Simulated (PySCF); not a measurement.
# C7H11F: NMR shifts and electronic excitations in gas and solvents, part 2 of 2

PySCF 2.14.0. Atoms count from 0. The steps go on from the part before.

### Step 5. TDDFT and polarisability: CAM-B3LYP/def2-SVPD

The job: settings as JSON, then the geometry in Å.

```
{"job": {"kind": "uv", "xc": "CAM-B3LYP", "basis": "def2-SVPD", "dynamic": true, "nstates": 6, "ntriplets": 0}, "charge": 0, "multiplicity": 1}
F     -1.634676    -1.180532     1.419814
C     -0.877428    -0.333034     0.655470
C      0.583300    -0.756998     0.691703
C      1.483262     0.371335     0.164098
C      0.782807     1.255944    -0.879017
C     -0.723283     1.312710    -0.615434
C     -1.033941     1.175075     0.896434
C     -1.330255    -0.097644    -0.785811
H      0.692193    -1.682128     0.102365
H      0.849758    -1.006002     1.731135
H      2.423959    -0.036630    -0.234191
H      1.774085     1.004910     1.016037
H      1.217930     2.268142    -0.854360
H      0.947226     0.874258    -1.900748
H     -1.208600     2.135413    -1.159249
H     -2.085653     1.412543     1.110704
H     -0.383911     1.670420     1.633607
H     -2.428064    -0.066931    -0.844725
H     -0.926607    -0.754288    -1.572871
```

Level: TDDFT CAM-B3LYP/def2-SVPD, vertical, gas phase, core orbitals frozen in the response.

Output:

```text
coarse grid: 15512 points
cycle   1  E = -372.6301495598  dE =  1.306e+00  |g| = 5.039e-01  |ddm| = 8.199e+00
cycle   2  E = -372.6336800858  dE = -3.531e-03  |g| = 5.597e-01  |ddm| = 1.406e+00
cycle   3  E = -372.6836452360  dE = -4.997e-02  |g| = 5.884e-02  |ddm| = 6.063e-01
cycle   4  E = -372.6840904953  dE = -4.453e-04  |g| = 3.362e-02  |ddm| = 1.444e-01
cycle   5  E = -372.6843419070  dE = -2.514e-04  |g| = 4.704e-03  |ddm| = 9.352e-02
cycle   6  E = -372.6843470372  dE = -5.130e-06  |g| = 1.163e-03  |ddm| = 1.936e-02
final grid: 149152 points
cycle   7  E = -372.7562108876  dE = -5.377e-05  |g| = 5.054e-03  |ddm| = 2.216e-01
cycle   8  E = -372.7562091042  dE =  1.783e-06  |g| = 6.121e-03  |ddm| = 3.261e-02
cycle   9  E = -372.7562169689  dE = -7.865e-06  |g| = 4.663e-04  |ddm| = 1.377e-02
cycle  10  E = -372.7562169963  dE = -2.745e-08  |g| = 2.749e-04  |ddm| = 1.327e-03
cycle  11  E = -372.7562170104  dE = -1.405e-08  |g| = 3.089e-05  |ddm| = 7.664e-04
cycle  12  E = -372.7562170106  dE = -2.326e-10  |g| = 5.640e-06  |ddm| = 1.786e-04
converged SCF energy = -372.7562170106

Static polarisability (au): isotropic 76.441, principal 72.569 77.193 79.561

Singlet excitations
state   eV       nm        f      main configurations
  1   8.1264    152.6   0.00100   H->L 0.94
  2   8.3583    148.3   0.04116   H-1->L 0.79, H-2->L 0.11
  3   8.6082    144.0   0.02775   H->L+1 0.83
  4   8.6736    142.9   0.00830   H-2->L 0.65
  5   8.8716    139.8   0.00151   H-1->L+1 0.52, H-3->L 0.14, H->L+2 0.09
  6   8.9015    139.3   0.00998   H->L+2 0.65, H-3->L 0.18
```

Run time: 82 s. Hardware: 1 thread of Arm Neoverse V2, shared host; peak memory 1.2 GiB.

The orbitals next to the gap, with their largest atomic shares:

```csv
orbital,eV,atoms
HOMO−3,-10.60,"C4 21 %, C5 19 %, C6 9 %"
HOMO−2,-10.31,"C7 16 %, C5 15 %, F0 14 %"
HOMO−1,-9.95,"C6 18 %, C1 15 %, C7 13 %"
HOMO,-9.65,"C1 16 %, C2 12 %, C5 11 %"
LUMO,1.25,"C4 10 %, C3 10 %, C6 7 %"
LUMO+1,1.86,"H14 16 %, C5 11 %, C2 8 %"
LUMO+2,2.03,"C7 15 %, H18 13 %, H8 9 %"
```

With each of the 6 states as a Gaussian band of 0.4 eV half-width at 1/e, the curve within the window shown has maxima at 146 nm (ε 3,000) L/(mol cm). Beyond the last state computed it falls off for lack of states. The curve at chosen wavelengths:

| nm | ε (L/mol/cm) |
| --- | --- |
| 135 | 464 |
| 136 | 657 |
| 137 | 891 |
| 138 | 1161 |
| 140 | 1773 |
| 141 | 2085 |
| 142 | 2376 |
| 143 | 2627 |
| 144 | 2821 |
| 145 | 2943 |
| 147 | 2941 |
| 148 | 2818 |
| 149 | 2627 |
| 150 | 2381 |
| 151 | 2101 |
| 152 | 1803 |
| 154 | 1227 |
| 155 | 973 |
| 156 | 753 |
| 157 | 568 |
| 158 | 419 |
| 159 | 301 |
| 161 | 146 |
| 162 | 99 |
| 163 | 65 |
| 164 | 42 |

Leading natural transition orbitals of singlet state 2: the hole lies on C6, C7 about 10 % each; H11, H13 about 9 % each; H8, H12, H16 about 7 % each; the particle on 4 H atoms about 11 % each; H13, H14 about 9 % each; H9, H15 about 6 % each.

Leading natural transition orbitals of singlet state 1: the hole lies on C1 15 %; H14 13 %; C2, C5, C7 about 8 % each; the particle on H14 13 %; 5 H atoms about 9 % each; H10, H13, H18 about 7 % each.

Ground-state properties from the same run:

```
           property  computed
  dipole moment (D)      2.15
polarisability (Å³)     11.33
 HOMO–LUMO gap (eV)     10.90
      −ε(HOMO) (eV)      9.65
C6 with itself (au)      2738
```

The fields below are evaluated on a grid from the run's orbitals.

Frontier orbitals at CAM-B3LYP/def2-SVPD, with the share of their density that lies nearest to each atom:

```csv
orbital,energy (eV),lies on
HOMO,-9.65,C1 16 %; H14 11 %; F0 10 %
LUMO,1.25,"4 H atoms about 10 % each; H13, H15, H16 about 8 % each"
```

ELF in a plane through or near 8 of the atoms.

Ten even steps from '0' (0.00) to '9' (1.00):
```
0000000000000000000000000000
0000000000000000000000000000
0000000000000000000000000000
0000000000121000122100000000
0000000002676101577631000000
0000000002787301687863000000
0000000002543553477864000000
0000033213548594254431000000
0001699976896782352000000000
0002799982274114662111000000
0001489875884113432344100000
0000022236855763662232100000
0000000024263961251000000000
0000000046754668995100000000
0000000156752039999500000000
0000000034420018999600000000
0000000000000003673000000000
0000000000000000000000000000
0000000000000000000000000000
0000000000000000000000000000
```
The map spans 10.2 Å across and 9.6 Å up, centred on the molecule. Atoms in the plane (x, y in Å): F0 (1.6, 2.0), C1 (0.8, 0.9), C2 (-0.6, 1.3), C3 (-1.6, 0.2), C4 (-0.9, -1.2), C5 (0.6, -1.1), H10 (-2.5, 0.3), H14 (1.0, -2.1).

On the surface of density 0.002 e/bohr³ the electrostatic potential runs from -1.21 V near F0 to 0.68 V near H16.

### Step 6. Ultraviolet spectrum: CAM-B3LYP/def2-SVPD in acetone

Settings changed since step 5:

```diff
@@ -1,2 +1,2 @@
-{"job": {"kind": "uv", "xc": "CAM-B3LYP", "basis": "def2-SVPD", "dynamic": true, "nstates": 6, "ntriplets": 0}, "charge": 0, "multiplicity": 1}
+{"job": {"kind": "uv", "xc": "CAM-B3LYP", "basis": "def2-SVPD", "solvent": "acetone", "nstates": 6, "ntriplets": 0}, "charge": 0, "multiplicity": 1}
 F     -1.634676    -1.180532     1.419814
```

Method: TDDFT CAM-B3LYP/def2-SVPD, vertical, IEF-PCM acetone (non-equilibrium linear response), core orbitals frozen in the response.

Output:

```text
coarse grid: 15512 points
cycle   1  E = -372.6368192867  dE =  1.300e+00  |g| = 4.974e-01  |ddm| = 8.185e+00
cycle   2  E = -372.6412759286  dE = -4.457e-03  |g| = 5.420e-01  |ddm| = 1.426e+00
cycle   3  E = -372.6882067235  dE = -4.693e-02  |g| = 5.582e-02  |ddm| = 6.095e-01
cycle   4  E = -372.6886077743  dE = -4.011e-04  |g| = 3.268e-02  |ddm| = 1.416e-01
cycle   5  E = -372.6888424210  dE = -2.346e-04  |g| = 3.719e-03  |ddm| = 8.624e-02
cycle   6  E = -372.6888456596  dE = -3.239e-06  |g| = 9.434e-04  |ddm| = 1.605e-02
final grid: 149152 points
cycle   7  E = -372.7606970665  dE = -5.405e-05  |g| = 4.972e-03  |ddm| = 2.197e-01
cycle   8  E = -372.7606957769  dE =  1.290e-06  |g| = 5.881e-03  |ddm| = 3.285e-02
cycle   9  E = -372.7607029678  dE = -7.191e-06  |g| = 4.584e-04  |ddm| = 1.361e-02
cycle  10  E = -372.7607029945  dE = -2.675e-08  |g| = 2.702e-04  |ddm| = 1.320e-03
cycle  11  E = -372.7607030084  dE = -1.383e-08  |g| = 2.681e-05  |ddm| = 7.911e-04
cycle  12  E = -372.7607030086  dE = -1.878e-10  |g| = 5.648e-06  |ddm| = 1.669e-04
converged SCF energy = -372.7607030086

Static polarisability (au): isotropic 103.222, principal 101.133 103.286 105.245

Singlet excitations
state   eV       nm        f      main configurations
  1   8.1981    151.2   0.00277   H->L 0.93
  2   8.3773    148.0   0.05051   H-1->L 0.82
  3   8.5470    145.1   0.03829   H->L+1 0.83
  4   8.7000    142.5   0.01506   H-2->L 0.46, H-1->L+1 0.39
  5   8.8771    139.7   0.01148   H->L+2 0.54, H-1->L+1 0.15
  6   8.9228    139.0   0.00825   H-3->L 0.33, H->L+2 0.18, H-2->L 0.11
```

It took 65 s on 1 thread of Arm Neoverse V2, shared host; peak memory 1.3 GiB.

This run: HOMO -9.50 eV, LUMO 1.49 eV; lowest singlet 8.20 eV.

### Step 7. Excited states and response: CAM-B3LYP/def2-SVPD in dichloromethane

Settings changed since step 6:

```diff
@@ -1,2 +1,2 @@
-{"job": {"kind": "uv", "xc": "CAM-B3LYP", "basis": "def2-SVPD", "solvent": "acetone", "nstates": 6, "ntriplets": 0}, "charge": 0, "multiplicity": 1}
+{"job": {"kind": "uv", "xc": "CAM-B3LYP", "basis": "def2-SVPD", "solvent": "dichloromethane", "nstates": 6, "ntriplets": 0}, "charge": 0, "multiplicity": 1}
 F     -1.634676    -1.180532     1.419814
```

Method: TDDFT CAM-B3LYP/def2-SVPD, vertical, IEF-PCM dichloromethane (non-equilibrium linear response), core orbitals frozen in the response.

Output:

```text
coarse grid: 15512 points
cycle   1  E = -372.6362338380  dE =  1.300e+00  |g| = 4.978e-01  |ddm| = 8.186e+00
cycle   2  E = -372.6405968568  dE = -4.363e-03  |g| = 5.434e-01  |ddm| = 1.421e+00
cycle   3  E = -372.6877620796  dE = -4.717e-02  |g| = 5.597e-02  |ddm| = 6.088e-01
cycle   4  E = -372.6881647618  dE = -4.027e-04  |g| = 3.277e-02  |ddm| = 1.417e-01
cycle   5  E = -372.6884010011  dE = -2.362e-04  |g| = 3.796e-03  |ddm| = 8.684e-02
cycle   6  E = -372.6884043689  dE = -3.368e-06  |g| = 9.650e-04  |ddm| = 1.630e-02
final grid: 149152 points
cycle   7  E = -372.7602572819  dE = -5.403e-05  |g| = 4.978e-03  |ddm| = 2.199e-01
cycle   8  E = -372.7602559453  dE =  1.337e-06  |g| = 5.901e-03  |ddm| = 3.282e-02
cycle   9  E = -372.7602631954  dE = -7.250e-06  |g| = 4.583e-04  |ddm| = 1.362e-02
cycle  10  E = -372.7602632221  dE = -2.664e-08  |g| = 2.704e-04  |ddm| = 1.313e-03
cycle  11  E = -372.7602632359  dE = -1.381e-08  |g| = 2.719e-05  |ddm| = 7.860e-04
cycle  12  E = -372.7602632361  dE = -1.924e-10  |g| = 5.592e-06  |ddm| = 1.671e-04
converged SCF energy = -372.7602632361

Static polarisability (au): isotropic 99.840, principal 97.197 100.113 102.210

Singlet excitations
state   eV       nm        f      main configurations
  1   8.1872    151.4   0.00259   H->L 0.93
  2   8.3703    148.1   0.05232   H-1->L 0.82
  3   8.5557    144.9   0.04012   H->L+1 0.84
  4   8.7021    142.5   0.01540   H-2->L 0.49, H-1->L+1 0.36
  5   8.8742    139.7   0.01094   H->L+2 0.49, H-1->L+1 0.19
  6   8.9155    139.1   0.00922   H-3->L 0.33, H->L+2 0.23, H-2->L 0.10
```

It took 65 s on 1 thread of Arm Neoverse V2, shared host; peak memory 1.3 GiB.

Key values: HOMO -9.51 eV, LUMO 1.47 eV; lowest singlet 8.19 eV.

### Step 8. Comparing the runs: NMR shifts

Shifts (ppm) of some atoms, chosen among heavy atoms and hydrogens apart, means over like atoms, with basis size and wall time:

```
                             run    C1    C6    C5    C3   H14   H16      F0  functions  time
        PBE0/pcSseg-1 in acetone  93.1  41.6  26.7  20.0  2.03  1.72  -148.1        191  29 s
PBE0/pcSseg-1 in dichloromethane  92.9  41.6  26.6  20.0  2.02  1.70  -147.7        191  27 s
```

The continuum's effect on the ground state:

```
        solvent      ε  polarisation energy (Eh)  μ (D)
dichloromethane   8.93                   -0.0039   2.36
        acetone  20.49                   -0.0044   2.41
```

### Step 9. Run by run: electronic excitations

Excitations and ground-state properties, with basis size and wall time:

| run | lowest singlet (eV) | brightest (eV) | f | gap (eV) | α (Å³) | μ (D) | functions | time |
| --- | --- | --- | --- | --- | --- | --- | --- | --- |
| CAM-B3LYP/def2-SVPD | 8.13 | 8.36 | 0.041 | 10.90 | 11.33 | 2.15 | 251 | 82 s |
| CAM-B3LYP/def2-SVPD in acetone | 8.20 | 8.38 | 0.051 | 10.99 | 15.30 | 2.72 | 251 | 65 s |
| CAM-B3LYP/def2-SVPD in dichloromethane | 8.19 | 8.37 | 0.052 | 10.98 | 14.79 | 2.66 | 251 | 65 s |

The continuum's effect on the ground state:

```
        solvent      ε  polarisation energy (Eh)  μ (D)
dichloromethane   8.93                   -0.0046   2.66
        acetone  20.49                   -0.0051   2.72
```

### Step 10. Summary of results

The summary covers parts 1 to 2.

| quantity | value |
| --- | --- |
| point group | C1 |
| rotational constants (main isotopes) | 3.38, 2.08, 1.66 GHz |
| 13C shifts against TMS (PBE0/pcSseg-1, acetone, means over atoms taken as alike) | 93.1, 41.6, 36.5, 30.1, 26.7, 20.0 ppm |
| 1H shifts against TMS (PBE0/pcSseg-1, acetone, means over atoms taken as alike) | 2.04, 2.03, 1.80, 1.75, 1.72, 1.47 ppm |
| 19F shifts against CFCl3 (PBE0/pcSseg-1, acetone) | -148.1 ppm |
| lowest singlet (CAM-B3LYP/def2-SVPD) | 8.13 eV (153 nm), f = 0.001 |
| brightest single state of those computed | state 2, 8.36 eV, f = 0.041 |
| surface potential, least and greatest | -1.21 V and 0.68 V |
| range of the shift of F0 | -148.1 to -147.7 ppm |
| range of the lowest singlet | 8.13 to 8.20 eV |

Over 3 steps the energy fell by 0.167 eV; of the close pairs, C3–H10 changed most, 1.052 to 1.100 Å. No frequency check was run at this level, so the end point may be a saddle. C1 (fully substituted sp3 carbon bonded to F) lies farthest downfield among carbon, at 93.1 ppm; deshielded by the electronegative neighbour. At PBE0/pcSseg-1: Shielding is most anisotropic at C1 (span 86 ppm, paramagnetic term -148 ppm). The lowest singlet, at 8.13 eV, is HOMO→LUMO 0.94 and is weak; of the 6 states computed, the strongest absorption comes from state 2 at 8.36 eV. Across the 2 runs the shift of F0 moves most, between -148.1 (PBE0/pcSseg-1 in acetone) and -147.7 ppm (PBE0/pcSseg-1 in dichloromethane). The continuum holds electrostatics alone: no hydrogen bonds to the solvent, and the gas-phase geometry is kept. The lowest singlet runs from 8.13 eV (CAM-B3LYP/def2-SVPD) to 8.20 eV (CAM-B3LYP/def2-SVPD in acetone), while the orbital gap spans 10.90 to 10.99 eV. The lowest state need not be the same one in every run.
